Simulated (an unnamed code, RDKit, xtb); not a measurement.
# Isomers of C4H7Cl2FSi, a sample narrowed down, part 2 of 2

Which of a sample of isomers of C4H7Cl2FSi is the most stable in the gas at 298.15 K, and what are its properties? The sample is small against all isomers, and the most stable one of this formula need not be in it.

xtb, the unnamed code and PySCF; isolated molecules. Earlier steps stand in the parts before.

## 9. Energies at the top level

Each finalist gets a single point at CCSD(T)/def2-SVP + MP2/def2-TZVPP - MP2/def2-SVP.

c444b, CCSD(T)/def2-SVP:

The input, input.yaml:

```yaml
basis:
  gaussian: {orbitals: def2-SVP}
crystal:
  periodic: [false, false, false]
  atoms:
    - {symbol: C, position_ang: [-1.119517, -0.513135, -0.385172]}
    - {symbol: C, position_ang: [-0.566529, -0.461329, 0.835007]}
    - {symbol: C, position_ang: [-0.122793, 0.827487, 1.466874]}
    - {symbol: C, position_ang: [-0.401954, -1.767096, 1.542513]}
    - {symbol: Cl, position_ang: [1.347893, -2.171036, 1.802050]}
    - {symbol: Cl, position_ang: [-1.271866, -1.785478, 3.127829]}
    - {symbol: F, position_ang: [-1.313981, 0.588405, -1.115945]}
    - {symbol: Si, position_ang: [1.712687, 1.331254, 1.238907]}
    - {symbol: H, position_ang: [-1.459538, -1.422280, -0.889277]}
    - {symbol: H, position_ang: [-0.713436, 1.651729, 1.037655]}
    - {symbol: H, position_ang: [-0.341803, 0.804986, 2.546927]}
    - {symbol: H, position_ang: [1.784398, 2.819541, 1.350174]}
    - {symbol: H, position_ang: [2.595803, 0.743897, 2.282389]}
    - {symbol: H, position_ang: [2.195929, 0.927958, -0.112429]}
    - {symbol: H, position_ang: [-0.814315, -2.600147, 0.964271]}
total_charge: 0
correlation: {method: ccsd_t, frozen_orbitals: {Si: 5, Cl: 5, H: 0, F: 1, C: 1}}
```

The run is started by

```sh
dft run input.yaml --threads 4 --pin off --max-ram 7830MiB --events-out events.jsonl --progress --plain --runs-dir runs
```

Standard output, shortened:

```text
Warning: RAYON_NUM_THREADS=4 ignored (pool sized by the plan → 4); use --threads N
Functional definition: HF
  name "HF"
[...]
1563 factors; integrals over basis functions are off by at most 1.2e-3 eV
[...]
mean field -39791.17483643 eV, -1462.2987038119 hartree, gradient 2.9e-6 eV, S^2 0.000000; 0 other end points of the search recorded, 0 dependent functions left out
20 core orbitals not correlated: weight in the atoms' cores, before any rotation towards them, 1.000 or more for the frozen orbitals, at most 0.000 for the correlated occupied ones
reference -39791.17483643 eV, -1462.2987038119 hartree; 24, 24 occupied and 115, 115 virtual orbitals, 1563 factors
second order -29.90206825 eV of doubles, -0.00000000 eV of singles
cycle   1  -31.02702632 eV  change    -1.1e0 eV  update   1.3e-1
[...]
cycle   9  -32.00704612 eV  change   -2.0e-5 eV  update   3.1e-5
perturbative correction -0.98320356 eV, -0.0361320645 hartree
Total energy: -39824.16508611 eV, -1463.5110731261 hartree
```

Wall time 58 s (4 threads of Arm Neoverse V1, shared host); peak memory 1.5 GiB.

## 10. c444b at MP2/def2-TZVPP

input.yaml, as its differences from that of step 9:

```diff
@@ -1,3 +1 @@
-basis:
-  gaussian: {orbitals: def2-SVP}
 crystal:
@@ -20,3 +18,4 @@
     - {symbol: H, position_ang: [-0.814315, -2.600147, 0.964271]}
-total_charge: 0
-correlation: {method: ccsd_t, frozen_orbitals: {Si: 5, Cl: 5, H: 0, F: 1, C: 1}}
+basis:
+  gaussian: {orbitals: def2-TZVPP}
+correlation: {method: mp2, frozen_orbitals: {Si: 5, Cl: 5, H: 0, F: 1, C: 1}}
```

The run is started by

```sh
dft run input.yaml --threads 4 --pin off --max-ram 7830MiB --events-out events.jsonl --progress --plain --runs-dir runs
```

Standard output:

```text
Warning: RAYON_NUM_THREADS=4 ignored (pool sized by the plan → 4); use --threads N
[... 2 set-up lines as earlier in the session ...]
  exchange = exact_x
  correlation = 0
2263 factors; integrals over basis functions are off by at most 1.0e-3 eV
mean field evaluation 1: about -39806.0356 eV, gradient 3.7e1 eV
mean field evaluation 2: about -39806.4974 eV, gradient 3.7e1 eV
mean field evaluation 4: about -39810.5561 eV, gradient 5.2e0 eV
mean field evaluation 8: about -39810.6544 eV, gradient 4.0e-1 eV
mean field evaluation 16: about -39810.6551 eV, gradient 2.2e-6 eV
mean field -39810.65511499 eV, -1463.0145908448 hartree, gradient 2.2e-6 eV, S^2 0.000000; 0 other end points of the search recorded, 0 dependent functions left out
20 core orbitals not correlated: weight in the atoms' cores, before any rotation towards them, 1.000 or more for the frozen orbitals, at most 0.000 for the correlated occupied ones
reference -39810.65511499 eV, -1463.0145908448 hartree; 24, 24 occupied and 335, 335 virtual orbitals, 2263 factors
second order -38.51082564 eV of doubles, -0.00000000 eV of singles
Total energy: -39849.16594063 eV, -1464.4298375833 hartree
```

Run time: 17 s. Hardware: 4 threads of Arm Neoverse V1, shared host; peak memory 1.6 GiB.

## 11. c875a at CCSD(T)/def2-SVP

The input, input.yaml:

```yaml
basis:
  gaussian:
    orbitals: def2-SVP
crystal:
  periodic: [false, false, false]
  atoms:
    - {symbol: C, position_ang: [-1.115180, -1.891825, -0.761318]}
    - {symbol: C, position_ang: [-0.872501, -1.037282, 0.450405]}
    - {symbol: C, position_ang: [-0.547590, 0.268066, 0.369171]}
    - {symbol: C, position_ang: [-1.000974, -1.670035, 1.805960]}
    - {symbol: Cl, position_ang: [0.193310, -3.012796, 2.016041]}
    - {symbol: Cl, position_ang: [-2.681351, -2.281310, 2.083832]}
    - {symbol: F, position_ang: [-0.346586, 0.967501, 1.520175]}
    - {symbol: Si, position_ang: [-0.317551, 1.332073, -1.192325]}
    - {symbol: H, position_ang: [-2.135045, -2.307837, -0.736869]}
    - {symbol: H, position_ang: [-0.995402, -1.332416, -1.699927]}
    - {symbol: H, position_ang: [-0.414337, -2.741703, -0.775840]}
    - {symbol: H, position_ang: [0.767443, 0.773180, -2.047724]}
    - {symbol: H, position_ang: [-1.578842, 1.371248, -1.985434]}
    - {symbol: H, position_ang: [0.043449, 2.701496, -0.740725]}
    - {symbol: H, position_ang: [-0.800501, -0.955991, 2.606918]}
correlation:
  method: ccsd_t
  frozen_orbitals: {Si: 5, Cl: 5, H: 0, F: 1, C: 1}
```

The run is started by

```sh
dft run input.yaml --threads 4 --pin off --max-ram 7830MiB --events-out events.jsonl --progress --plain --runs-dir runs
```

Standard output, shortened:

```text
Warning: RAYON_NUM_THREADS=4 ignored (pool sized by the plan → 4); use --threads N
[... 2 set-up lines as earlier in the session ...]
[...]
1561 factors; integrals over basis functions are off by at most 1.4e-3 eV
[...]
mean field -39791.14604069 eV, -1462.2976455878 hartree, gradient 2.9e-6 eV, S^2 0.000000; 0 other end points of the search recorded, 0 dependent functions left out; unrestricted orbitals would lower it
20 core orbitals not correlated: weight in the atoms' cores, before any rotation towards them, 1.000 or more for the frozen orbitals, at most 0.000 for the correlated occupied ones
reference -39791.14604069 eV, -1462.2976455878 hartree; 24, 24 occupied and 115, 115 virtual orbitals, 1561 factors
second order -29.86363744 eV of doubles, -0.00000000 eV of singles
cycle   1  -30.99310299 eV  change    -1.1e0 eV  update   1.3e-1
[...]
cycle   9  -31.99027337 eV  change   -2.2e-5 eV  update   3.8e-5
perturbative correction -0.98799837 eV, -0.0363082703 hartree
Total energy: -39824.12431242 eV, -1463.5095747206 hartree
```

Wall time 58 s (4 threads of Arm Neoverse V1, shared host); peak memory 1.5 GiB.

For c875a the log finds that unrestricted Hartree-Fock orbitals lie lower, a sign to watch the closed-shell reference there.

## 12. Putting it together

Energies in kcal/mol from c875a; G adds the thermal terms to the CCSD(T)/def2-SVP + MP2/def2-TZVPP - MP2/def2-SVP energy. The columns left of the relaxed level are at the tight-binding geometries.

| label | SMILES | spin | GFN2-xTB | HF/STO-3G | r2SCAN-D4/def2-SVP | B3LYP/def2-SVP | HF/def2-SVP | MP2/def2-SVP | CCSD(T)/def2-SVP + MP2/def2-TZVPP - MP2/def2-SVP | G | share at equilibrium | T1 |
| --- | --- | --- | --- | --- | --- | --- | --- | --- | --- | --- | --- | --- |
| c875a | C/C(=C(/F)[SiH3])C(Cl)Cl | singlet | 0.0 | 0.0 | 0.0 | 0.0 | 0.0 | 0.0 | 0.0 | 0.0 | 55.7 % | 0.011 |
| c444b | F/C=C(\C[SiH3])C(Cl)Cl | singlet | 2.9 | 5.2 | -0.7 | -0.5 | -0.7 | -1.6 | -0.7 | 0.1 | 44.2 % | 0.011 |
| c250a | F[C@@H](Cl)[C@@H]1C[Si@@H]1CCl | singlet | 25.7 | 1.7 | -0.4 | 2.8 | 2.6 | 1.9 | -0.2 | 3.8 | 0.1 % | 0.011 |
| c253a | F[C@@H](Cl)[C@@H](Cl)[C@@H]1C[SiH2]1 | singlet | 17.5 | 13.0 | 3.5 | 8.2 | 8.7 | 4.0 | 5.2 | 8.6 | < 0.1 % | 0.011 |
| c208b | FC[C@@H]1[SiH2][C@H]1C(Cl)Cl | singlet | 14.7 | 15.8 | 7.9 | 10.8 | 10.9 | 7.2 | 8.1 | 11.2 | < 0.1 % | 0.011 |

Lowest found: c875a, `C/C(=C(/F)[SiH3])C(Cl)Cl`, a singlet. Bond lengths: C1–C2 1.502 Å, C2–C3 1.348 Å, C2–C4 1.501 Å, C4–Cl5 1.809 Å, C4–Cl6 1.810 Å, C3–F7 1.362 Å, C3–Si8 1.903 Å, C1–H9 1.102 Å, C1–H10 1.099 Å, C1–H11 1.102 Å, Si8–H12 1.490 Å, Si8–H13 1.490 Å, Si8–H14 1.486 Å, C4–H15 1.092 Å. Some angles: C1–C2–C3 122.8°, C1–C2–C4 118.3°, C3–C2–C4 118.9°, C2–C3–F7 118.8°, C2–C3–Si8 128.3°, F7–C3–Si8 112.9°, C2–C4–Cl5 111.2°, C2–C4–Cl6 111.1°, Cl5–C4–Cl6 110.1°, C2–C1–H9 110.3°.

```xyz
15

C    -1.1152   -1.8918   -0.7613
C    -0.8725   -1.0373    0.4504
C    -0.5476    0.2681    0.3692
C    -1.0010   -1.6700    1.8060
Cl    0.1933   -3.0128    2.0160
Cl   -2.6814   -2.2813    2.0838
F    -0.3466    0.9675    1.5202
Si   -0.3176    1.3321   -1.1923
H    -2.1350   -2.3078   -0.7369
H    -0.9954   -1.3324   -1.6999
H    -0.4143   -2.7417   -0.7758
H     0.7674    0.7732   -2.0477
H    -1.5788    1.3712   -1.9854
H     0.0434    2.7015   -0.7407
H    -0.8005   -0.9560    2.6069
```

## 13. What came out

The summary covers parts 1 to 2.

```
                                 quantity                                                                     value
                   lowest structure found                                         C/C(=C(/F)[SiH3])C(Cl)Cl, singlet
                            next finalist                 F/C=C(\C[SiH3])C(Cl)Cl, singlet, 0.1 kcal/mol higher in G
share at equilibrium, among the finalists                                                                    55.7 %
                                   funnel  21 starts, 21 minima at GFN2-xTB, 15 screening runs, 6 relaxed, 5 ranked
```

**Reading.** `C/C(=C(/F)[SiH3])C(Cl)Cl` comes out lowest. Its margin of 0.1 kcal/mol is inside the likely error of CCSD(T)/def2-SVP + MP2/def2-TZVPP - MP2/def2-SVP with harmonic terms (about 1.5 kcal/mol), so the order of the first two is not settled. The thermal terms turn the order: in electronic energy alone `F/C=C(\C[SiH3])C(Cl)Cl` is lowest. They come from GFN2-xTB, so the order rests on a rough term. With modes this soft, harmonic terms can't settle so small a difference. GFN2-xTB and HF/STO-3G already put its bonding pattern lowest among the structures in one piece; r2SCAN-D4/def2-SVP, B3LYP/def2-SVP, HF/def2-SVP and MP2/def2-SVP favour the singlet F/C=C(\C[SiH3])C(Cl)Cl. 9 minima inside the window were never screened. Lowest found is not proven lowest: the search is finite, and each finalist counts with one conformer. Only 6 drawn patterns were tried, so whole families of isomers are missing, and the result ranks this sample alone.
